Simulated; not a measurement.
# CH5NTe: ladder of basis sets, by script

How does the energy of CH5NTe converge with the basis? The task is a ladder of basis sets, for CH5NTe. SMILES: NC[TeH].

Computed with an electronic-structure code, driven from Python. The levels of theory stand in the script.

**1. The system**

Bond lengths: N1–C2 1.403 Å, C2–Te3 2.146 Å, N1–H4 1.012 Å, N1–H5 1.072 Å, C2–H6 1.126 Å, C2–H7 1.135 Å, Te3–H8 1.721 Å. Angles: N1–C2–Te3 109.0°, N1–C2–H6 110.7°, N1–C2–H7 109.7°, Te3–C2–H6 109.4°, Te3–C2–H7 110.2°, H6–C2–H7 108.0°, C2–N1–H4 110.6°, C2–N1–H5 110.6°, H4–N1–H5 103.6°, C2–Te3–H8 89.6°.

Input file ch5nte.xyz:

```xyz
8

N    -0.53160    0.64870   -0.63880
C     0.36940    0.31130    0.38230
Te   -0.47780   -1.26420    1.56840
H    -0.60080   -0.10140   -1.31390
H    -0.15730    1.47230   -1.21480
H     0.57740    1.20200    1.03860
H     1.35290   -0.02540   -0.07250
H    -0.43990   -2.30040    0.19490
```

**2. Script**

basis_ch5nte.py reads:

```python
# -*- coding: utf-8 -*-
"""How the energy of CH5NTe converges with the basis."""

import dft


def main():
    system = dft.Crystal.molecule_from_extxyz("ch5nte.xyz")

    job = (
        system.calculation()
        .functional("pbe0")
        .scf(lower_state_search="off")
    )

    energies = {}
    for basis in ["def2-SVP", "def2-SVPD", "def2-TZVP", "def2-TZVPP"]:
        r = job.basis(gaussian=basis).run().report
        size = r["n_frozen"] + r["n_occupied"][0] + r["n_virtual"][0]
        energies[basis] = (r["reference_energy_ev"] / 27.211386246, r["free_energy_ev"] / 27.211386246)
        print(f"{basis:14s} {size:4d} orbitals  reference {energies[basis][0]:14.6f} Ha  total {energies[basis][1]:14.6f} Ha")

    last = energies["def2-TZVPP"][1]
    for basis, (_, total) in energies.items():
        print(f"{basis:14s} lies {27.211386 * (total - last):9.4f} eV above def2-TZVPP")


if __name__ == "__main__":
    main()
```

**3. What the engine is handed**

The package turns the script's settings into the engine's input (first run):

```yaml
crystal:
  periodic: [false, false, false]
  atoms:
    - { symbol: "N", position_ang: [-0.5316, 0.6487, -0.6388] }
    - { symbol: C, position_ang: [0.3694, 0.3113, 0.3823] }
    - { symbol: Te, position_ang: [-0.4778, -1.2642, 1.5684] }
    - { symbol: H, position_ang: [-0.6008, -0.1014, -1.3139] }
    - { symbol: H, position_ang: [-0.1573, 1.4723, -1.2148] }
    - { symbol: H, position_ang: [0.5774, 1.202, 1.0386] }
    - { symbol: H, position_ang: [1.3529, -0.0254, -0.0725] }
    - { symbol: H, position_ang: [-0.4399, -2.3004, 0.1949] }
basis:
  gaussian:
    orbitals: def2-SVP
hamiltonian:
  xc: pbe0
scf:
  lower_state_search: "off"
```

**4. Launch**

On the command line:

```sh
> python basis_ch5nte.py
```

Output:

```text
def2-SVP         79 orbitals  reference    -363.672113 Ha  total    -363.672113 Ha
def2-SVPD       115 orbitals  reference    -363.685242 Ha  total    -363.685242 Ha
def2-TZVP       142 orbitals  reference    -363.793078 Ha  total    -363.793078 Ha
def2-TZVPP      182 orbitals  reference    -363.795845 Ha  total    -363.795845 Ha
def2-SVP       lies    3.3669 eV above def2-TZVPP
def2-SVPD      lies    3.0097 eV above def2-TZVPP
def2-TZVP      lies    0.0753 eV above def2-TZVPP
def2-TZVPP     lies    0.0000 eV above def2-TZVPP
```

Run time: 9.4 s. Hardware: 1 thread of Arm Neoverse V1, shared host; peak memory 0.32 GiB.

**5. Inputs of later runs**

The engine's inputs for the other runs:

Run 2, against run 1:

```diff
@@ -14 +14 @@
-    orbitals: def2-SVP
+    orbitals: def2-SVPD
```

Run 3, against run 1:

```diff
@@ -14 +14 @@
-    orbitals: def2-SVP
+    orbitals: def2-TZVP
```

Run 4, against run 1:

```diff
@@ -14 +14 @@
-    orbitals: def2-SVP
+    orbitals: def2-TZVPP
```

**6. The engine's runs**

The 4 runs, in the order started:

```csv
run,basis,energy (eV),SCF cycles,CPU time (s)
1,def2-SVP,-9896.0223,20,1.6
2,def2-SVPD,-9896.3796,18,2
3,def2-TZVP,-9899.3140,19,2.5
4,def2-TZVPP,-9899.3892,19,2.8
```

**7. Summary of results**

| quantity | value |
| --- | --- |
| runs compared | 4 |
| change of the total from set to set | -0.357, -2.934, -0.075 eV |

**Reading.** Against def2-SVP: def2-SVPD -13.1 mHa, def2-TZVP -121.0 mHa and def2-TZVPP -123.7 mHa. The last step alone is -2.77 mHa (these two sets differ little on atoms other than hydrogen). From the first set to the last the time grows from 1.6 to 2.8 s. What to keep in mind:
- The geometry is a force-field or estimated start, not a minimum of this method, and the last set is no limit. Much of the fall in a total is atomic energy, which cancels in bond and reaction energies.
- def2 sets replace the cores of elements past krypton by effective core potentials.
